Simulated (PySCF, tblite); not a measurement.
# C₂H₅B₂Cl₂N: geometry, infrared bands and NMR shifts

Wanted: the infrared bands and NMR shifts of C₂H₅B₂Cl₂N (`C#[N+][B@@H-](C)B(Cl)Cl`), by calculation.

Programs: tblite 0.8.0 and PySCF 2.14.0, with density-fitted response routines of our own. Each step states its level of theory. These are calculated values for one molecule in the gas phase, unless marked as measured. Atoms count from 0, in the outputs and in this text.

### Step 1. The molecule as given

12 atoms, charge 0, multiplicity 1; geometry from: force field or distance geometry start.

Bonds of the start (Å): C0–N1 1.17, N1–B2 1.47, B2–C3 1.59, B2–B4 1.68, B4–Cl5 1.86, B4–Cl6 1.82, C0–H7 1.07, B2–H8 1.21, C3–H9 1.11, C3–H10 1.11, C3–H11 1.13.

### Step 2. Geometry optimisation with GFN2-xTB

What the job is given:

```
{"job": {"kind": "relax", "xc": "GFN2-xTB", "basis": "xTB"}, "charge": 0, "multiplicity": 1}
C      2.233100    -0.114000     1.061700
N      1.286600    -0.058300     0.367700
B      0.102200    -0.000100    -0.494800
C     -0.890100    -1.160100    -0.045500
B     -0.633100     1.502100    -0.388000
Cl    -0.725900     2.638400    -1.861700
Cl    -1.485200     1.984900     1.148600
H      3.084100    -0.164700     1.708700
H      0.426500    -0.183700    -1.647300
H     -1.223100    -1.719600    -0.948500
H     -1.800300    -0.799800     0.469600
H     -0.373600    -1.925900     0.603300
```

Run with:

```
$ OMP_NUM_THREADS=1 python probes_run.py task.json out
```

The driver reads the jobs from task.json and runs them one after another.

What it wrote:

```text
step      E/eV     max force
  0    -579.70557    2.295
  1    -579.79581    6.528
  2    -580.01298    1.328
  3    -580.06498    0.697
  4    -580.10849    0.520
  5    -580.12385    0.444
  6    -580.14658    0.270
  7    -580.15160    0.205
  8    -580.15683    0.237
  9    -580.16032    0.207
 10    -580.16300    0.139
 11    -580.16462    0.129
 12    -580.16600    0.095
 13    -580.16720    0.093
 14    -580.16823    0.076
 15    -580.16911    0.102
 16    -580.16996    0.089
 17    -580.17085    0.081
 18    -580.17175    0.078
 19    -580.17263    0.098
 20    -580.17354    0.110
 21    -580.17450    0.092
 22    -580.17557    0.087
 23    -580.17683    0.102
 24    -580.17829    0.135
 25    -580.17977    0.130
 26    -580.18115    0.101
 27    -580.18272    0.118
 28    -580.18521    0.166
 29    -580.18944    0.255
 30    -580.19467    0.268
 31    -580.19998    0.242
 32    -580.20403    0.279
 33    -580.20636    0.404
 34    -580.21123    0.201
 35    -580.21620    0.164
 36    -580.22065    0.195
 37    -580.22462    0.178
 38    -580.22839    0.199
 39    -580.23346    0.159
 40    -580.22867    0.489
 41    -580.24055    0.131
 42    -580.24319    0.113
 43    -580.24520    0.214
 44    -580.24681    0.076
 45    -580.24755    0.075
 46    -580.25123    0.117
 47    -580.25289    0.089
 48    -580.25456    0.097
 49    -580.25694    0.118
 50    -580.26013    0.136
 51    -580.26364    0.167
 52    -580.26726    0.192
 53    -580.26779    0.219
 54    -580.26967    0.206
 55    -580.27177    0.088
 56    -580.27280    0.081
 57    -580.27525    0.100
 58    -580.27573    0.064
 59    -580.27657    0.076
 60    -580.27725    0.071
 61    -580.27804    0.084
 62    -580.27906    0.093
 63    -580.28024    0.085
 64    -580.28143    0.092
 65    -580.28260    0.124
 66    -580.28364    0.110
 67    -580.28450    0.087
 68    -580.28552    0.088
 69    -580.28701    0.090
 70    -580.28865    0.092
 71    -580.28967    0.109
 72    -580.29009    0.067
 73    -580.29051    0.060
 74    -580.29089    0.049
 75    -580.29133    0.038
 76    -580.29166    0.055
 77    -580.29192    0.042
 78    -580.29207    0.049
 79    -580.29229    0.049
 80    -580.29264    0.057
 81    -580.29325    0.101
 82    -580.29427    0.119
 83    -580.29560    0.131
 84    -580.29671    0.093
 85    -580.29776    0.118
 86    -580.29856    0.173
 87    -580.29951    0.205
 88    -580.30034    0.070
 89    -580.30143    0.067
 90    -580.30212    0.065
 91    -580.30299    0.059
 92    -580.30344    0.045
 93    -580.30362    0.031
 94    -580.30373    0.041
 95    -580.30388    0.034
 96    -580.30406    0.039
 97    -580.30431    0.027
 98    -580.30438    0.023
 99    -580.30454    0.016
100    -580.30461    0.012
101    -580.30466    0.011
102    -580.30468    0.015
103    -580.30470    0.012
104    -580.30472    0.013
105    -580.30481    0.018
106    -580.30490    0.028
107    -580.30506    0.033
108    -580.30520    0.035
109    -580.30530    0.031
110    -580.30536    0.026
111    -580.30541    0.016
112    -580.30546    0.015
113    -580.30552    0.012
114    -580.30556    0.012
115    -580.30558    0.010
116    -580.30559    0.008
```

Relaxation path: (not every step is listed)

| step | energy from step 0 (eV) | largest force (eV/Å) |
| --- | --- | --- |
| 0 | 0.0000 | 2.2954 |
| 1 | -0.0902 | 6.5285 |
| 2 | -0.3074 | 1.3280 |
| 3 | -0.3594 | 0.6971 |
| 4 | -0.4029 | 0.5202 |
| 5 | -0.4183 | 0.4440 |
| 6 | -0.4410 | 0.2697 |
| 7 | -0.4460 | 0.2054 |
| 8 | -0.4513 | 0.2370 |
| 18 | -0.4662 | 0.0781 |
| 28 | -0.4796 | 0.1662 |
| 38 | -0.5228 | 0.1985 |
| 48 | -0.5490 | 0.0971 |
| 58 | -0.5702 | 0.0642 |
| 68 | -0.5800 | 0.0879 |
| 78 | -0.5865 | 0.0487 |
| 88 | -0.5948 | 0.0704 |
| 98 | -0.5988 | 0.0232 |
| 108 | -0.5996 | 0.0355 |
| 111 | -0.5998 | 0.0160 |
| 112 | -0.5999 | 0.0151 |
| 113 | -0.6000 | 0.0120 |
| 114 | -0.6000 | 0.0120 |
| 115 | -0.6000 | 0.0101 |
| 116 | -0.6000 | 0.0083 |

Distances of close pairs at the start and the end, largest changes first:

| bond | before (Å) | after (Å) | change (Å) |
| --- | --- | --- | --- |
| B4–Cl5 | 1.863 | 1.722 | -0.141 |
| B4–Cl6 | 1.822 | 1.744 | -0.078 |
| B2–C3 | 1.591 | 1.649 | +0.058 |
| C3–H11 | 1.129 | 1.087 | -0.042 |
| B2–B4 | 1.676 | 1.712 | +0.036 |
| C3–H9 | 1.113 | 1.085 | -0.028 |
| C0–N1 | 1.175 | 1.149 | -0.026 |
| N1–B2 | 1.466 | 1.446 | -0.020 |

The final coordinates are the input of the step that follows.

### Step 3. Harmonic vibrations with GFN2-xTB

What the job is given:

```
{"job": {"kind": "ir", "xc": "GFN2-xTB", "basis": "xTB"}, "charge": 0, "multiplicity": 1}
C      1.948356    -0.059850     1.382886
N      1.198365    -0.054675     0.512302
B      0.185761    -0.004548    -0.518824
C     -0.848514    -1.254812    -0.223524
B     -0.581412     1.524937    -0.454057
Cl    -1.898580     1.916951    -1.491595
Cl    -0.104351     2.803671     0.631498
H      2.638331    -0.058211     2.176981
H      0.759185    -0.164717    -1.551628
H     -1.648680    -1.245757    -0.956548
H     -1.301731    -1.188411     0.762272
H     -0.345533    -2.215264    -0.295789
```

What it wrote:

```text
mode    cm-1     km/mol
  1      25.4      1.62
  2      73.5      6.95
  3     125.5      2.59
  4     139.3      5.31
  5     162.9      1.30
  6     215.8      3.35
  7     249.2      1.07
  8     360.9      4.62
  9     371.7      5.86
 10     440.5      1.18
 11     515.4     16.36
 12     572.3     36.77
 13     631.6     25.79
 14     700.2     75.48
 15     769.1     12.72
 16     828.7    147.35
 17     849.4     11.13
 18     906.4      8.18
 19     936.6     17.13
 20    1005.9     11.02
 21    1047.7      1.37
 22    1373.3      1.44
 23    1514.3      2.60
 24    1516.4      1.57
 25    2227.4    286.18
 26    2429.8     78.95
 27    3031.9     49.85
 28    3037.7     43.37
 29    3059.9     26.52
 30    3352.9    199.38
```

Which atoms move in the most intense modes:

| cm⁻¹ | km/mol | atoms |
| --- | --- | --- |
| 572 | 36.8 | H7 67 %, C0 13 % |
| 700 | 75.5 | B4 78 % |
| 829 | 147.3 | B4 41 %, H9 16 %, H11 13 %, B2 12 % |
| 2227 | 286.2 | N1 51 %, C0 39 % |
| 2430 | 79.0 | H8 93 % |
| 3032 | 49.9 | H10 67 %, H11 24 % |
| 3038 | 43.4 | H11 68 %, H10 25 % |
| 3353 | 199.4 | H7 86 %, C0 13 % |

### Step 4. Nuclear shieldings: PBE0/pcSseg-1

Settings changed since step 3:

```diff
@@ -1,2 +1,2 @@
-{"job": {"kind": "ir", "xc": "GFN2-xTB", "basis": "xTB"}, "charge": 0, "multiplicity": 1}
+{"job": {"kind": "nmr", "xc": "PBE0", "basis": "pcSseg-1"}, "charge": 0, "multiplicity": 1}
 C      1.948356    -0.059850     1.382886
```

Method: GIAO PBE0/pcSseg-1 NMR shielding, non-relativistic, gas phase.

What it wrote:

```text
coarse grid: 11760 points
cycle   1  E = -1103.3984376269  dE =  9.357e-01  |g| = 5.398e-01  |ddm| = 3.072e+00
cycle   2  E = -1103.1820536476  dE =  2.164e-01  |g| = 1.074e+00  |ddm| = 1.390e+00
cycle   3  E = -1103.4846979802  dE = -3.026e-01  |g| = 1.657e-01  |ddm| = 8.772e-01
cycle   4  E = -1103.4896734338  dE = -4.975e-03  |g| = 7.702e-02  |ddm| = 1.646e-01
cycle   5  E = -1103.4909254065  dE = -1.252e-03  |g| = 1.718e-02  |ddm| = 6.151e-02
cycle   6  E = -1103.4909975280  dE = -7.212e-05  |g| = 4.229e-03  |ddm| = 1.841e-02
cycle   7  E = -1103.4910011697  dE = -3.642e-06  |g| = 1.572e-03  |ddm| = 5.194e-03
final grid: 106176 points
cycle   8  E = -1103.5249667340  dE = -3.930e-05  |g| = 6.749e-03  |ddm| = 2.549e-02
cycle   9  E = -1103.5249594795  dE =  7.254e-06  |g| = 8.557e-03  |ddm| = 1.117e-02
cycle  10  E = -1103.5249744792  dE = -1.500e-05  |g| = 3.097e-03  |ddm| = 6.685e-03
cycle  11  E = -1103.5249764814  dE = -2.002e-06  |g| = 5.470e-04  |ddm| = 1.927e-03
cycle  12  E = -1103.5249765519  dE = -7.046e-08  |g| = 1.010e-04  |ddm| = 4.990e-04
cycle  13  E = -1103.5249765545  dE = -2.657e-09  |g| = 2.778e-05  |ddm| = 1.218e-04
cycle  14  E = -1103.5249765547  dE = -1.924e-10  |g| = 7.213e-06  |ddm| = 3.918e-05
converged SCF energy = -1103.5249765547

GIAO shielding tensors (ppm)
atom      isotropic    diamagn.    paramagn.     s11        s22        s33       span
  0 C       75.450     263.121    -187.671      3.978      5.351    217.022    213.044
  1 N       23.007     325.733    -302.726   -151.765   -138.415    359.200    510.965
  2 B      135.769     186.972     -51.203    123.562    132.943    150.802     27.240
  3 C      180.533     247.886     -67.353    164.401    187.117    190.080     25.679
  4 B       21.617     191.040    -169.424    -62.742     38.495     89.097    151.839
  5 Cl     641.334    1147.593    -506.259    311.526    674.840    937.636    626.110
  6 Cl     657.087    1148.094    -491.007    304.308    714.477    952.477    648.169
  7 H       27.406      29.486      -2.080     22.842     23.850     35.527     12.685
  8 H       29.503      27.667       1.836     26.628     30.159     31.721      5.093
  9 H       31.247      29.562       1.685     26.020     29.972     37.749     11.728
 10 H       31.805      30.458       1.347     28.409     30.115     36.892      8.483
 11 H       31.317      29.671       1.645     27.267     28.579     38.104     10.838
```

Run time: 45 s. Hardware: 1 thread of Arm Neoverse N1, shared host; peak memory 0.73 GiB.

Shifts follow as δ = σ(reference) − σ, with reference shieldings (ppm) from runs at the same level and on the same kind of geometry: 1H TMS 31.72, 13C TMS 186.9, 15N NH3 267.7, 11B BF3·OEt2 100.1, 35Cl HCl 950. The references are single molecules in the gas phase, so shifts against H2O, NH3, PH3, H3PO4 or CFCl3 are not on the usual liquid scales and can be off by tens of ppm. Atoms listed in one row are averaged.

| atoms | environment | σ (ppm) | δ (ppm) | δ scaled to CDCl3 |
| --- | --- | --- | --- | --- |
| C0 | nitrilium-type carbon | 75.5 | 111.5 | 106.9 |
| C3 | methyl carbon bonded to B | 180.5 | 6.4 | 4.3 |
| H7 | hydrogen on a nitrilium-type carbon | 27.41 | 4.31 | 4.17 |
| H8 | hydrogen on a boron bonded to C, B, N | 29.50 | 2.21 | – |
| H9, H10, H11 | hydrogen on a methyl carbon bonded to B | 31.46 | 0.26 | 0.35 |
| N1 | donor nitrogen of a Lewis adduct | 23.0 | 244.7 | – |
| B4 | boron bonded to B, 2 Cl | 21.6 | 78.5 | – |
| B2 | boron bonded to C, B, N, H | 135.8 | -35.7 | – |
| Cl5, Cl6 | chlorine bonded to B | 649 | 301 | – |

The scaled column applies a straight-line fit of computed shieldings to shifts measured in CDCl3, with any fitted terms for Cl, Br or S neighbours (root-mean-square error 0.16 ppm for H, 1.9 ppm for C).

The run also stored atomic charges by several schemes (e):

| atoms | Mulliken | IAO | Hirshfeld | ESP fit |
| --- | --- | --- | --- | --- |
| C0 | 0.18 | 0.03 | 0.14 | -0.09 |
| N1 | -0.18 | 0.09 | 0.02 | 0.00 |
| B2 | 0.07 | -0.26 | -0.07 | 0.32 |
| C3 | -0.46 | -0.52 | -0.19 | -0.39 |
| B4 | 0.24 | 0.07 | 0.10 | 0.07 |
| Cl5, Cl6 | -0.20 | -0.06 | -0.09 | -0.13 |

Mayer bond orders: C0–N1 2.60, N1–B2 0.72, B2–C3 0.94, B2–B4 0.90, B4–Cl5 1.17, B4–Cl6 1.10.

The fields below are evaluated on a grid from the run's orbitals.

Frontier orbitals at PBE0/pcSseg-1, with the share of their density that lies nearest to each atom:

| orbital | energy (eV) | lies on |
| --- | --- | --- |
| HOMO | -7.34 | B2, B4 about 22 % each; Cl5, Cl6 about 13 % each; H8 8 % |
| LUMO | -1.23 | C0 41 %; N1 33 %; H7 15 % |

ELF in a plane through or near 8 of the atoms.

Values, 10 rows by 14 columns:
```
0.00 0.00 0.00 0.00 0.00 0.00 0.00 0.00 0.00 0.00 0.00 0.00 0.00 0.00
0.00 0.00 0.00 0.00 0.00 0.00 0.00 0.00 0.00 0.00 0.00 0.00 0.00 0.00
0.00 0.00 0.00 0.00 0.01 0.09 0.96 0.92 0.02 0.00 0.00 0.00 0.00 0.00
0.00 0.00 0.00 0.01 0.93 0.60 0.98 0.94 0.01 0.02 0.03 0.00 0.00 0.00
0.00 0.00 0.00 0.01 0.97 0.90 0.72 0.47 0.56 0.72 0.63 0.68 0.00 0.00
0.00 0.00 0.02 0.39 0.22 0.11 0.76 0.37 0.60 0.69 0.75 0.99 0.15 0.00
0.00 0.00 0.16 0.85 0.28 0.83 0.85 0.35 0.03 0.11 0.21 0.03 0.00 0.00
0.00 0.00 0.08 0.73 0.87 0.40 0.66 0.71 0.86 0.28 0.00 0.00 0.00 0.00
0.00 0.00 0.00 0.18 0.42 0.02 0.67 0.86 0.65 0.14 0.00 0.00 0.00 0.00
0.00 0.00 0.00 0.00 0.00 0.00 0.06 0.10 0.02 0.00 0.00 0.00 0.00 0.00
```
The map spans 12.0 Å across and 10.8 Å up, centred on the molecule. Atoms in the plane (x, y in Å): C0 (2.4, 0.0), N1 (1.3, 0.0), C3 (-0.8, 1.3), B4 (-0.8, -1.5), Cl5 (-2.5, -1.9), H7 (3.4, 0.0), H9 (-1.9, 1.3), H11 (-0.4, 2.2).

On the surface of density 0.002 e/bohr³ the electrostatic potential runs from -0.82 V near Cl5 to 3.11 V near H7.

### Step 5. Results

| quantity | value |
| --- | --- |
| strongest single infrared mode (GFN2-xTB) | 2227 cm⁻¹, 286 km/mol |
| zero-point energy (GFN2-xTB) | 46.4 kcal/mol |
| 13C shifts against TMS (PBE0/pcSseg-1) | 111.5, 6.4 ppm |
| 1H shifts against TMS (PBE0/pcSseg-1, means over atoms taken as alike) | 4.31, 2.21, 0.26 ppm |
| 15N shifts against NH3 (PBE0/pcSseg-1) | 244.7 ppm |
| 11B shifts against BF3·OEt2 (PBE0/pcSseg-1) | 78.5, -35.7 ppm |
| 35Cl shifts against HCl (PBE0/pcSseg-1, means over atoms taken as alike) | 301 ppm |
| surface potential, least and greatest | -0.82 V and 3.11 V |

Relaxing lowered the energy by 0.600 eV in 116 steps; the close pair that moved most is B4–Cl5, from 1.863 to 1.722 Å. No mode is imaginary among the 30: a minimum at this level. The strongest single mode, at 2227 cm⁻¹, moves mainly N1 and C0. GFN2-xTB is a fitted tight-binding method: band positions and strengths are rough. Its intensities can rank the bands wrongly. At PBE0/pcSseg-1: The largest span, 637 ppm, is at Cl5, Cl6, where the paramagnetic term is -499 ppm. At PBE0/pcSseg-1, counted by nearest atom on the grid, the HOMO lies on B2, B4 about 22 % each; Cl5, Cl6 about 13 % each, the LUMO on C0 41 %; N1 33 %.
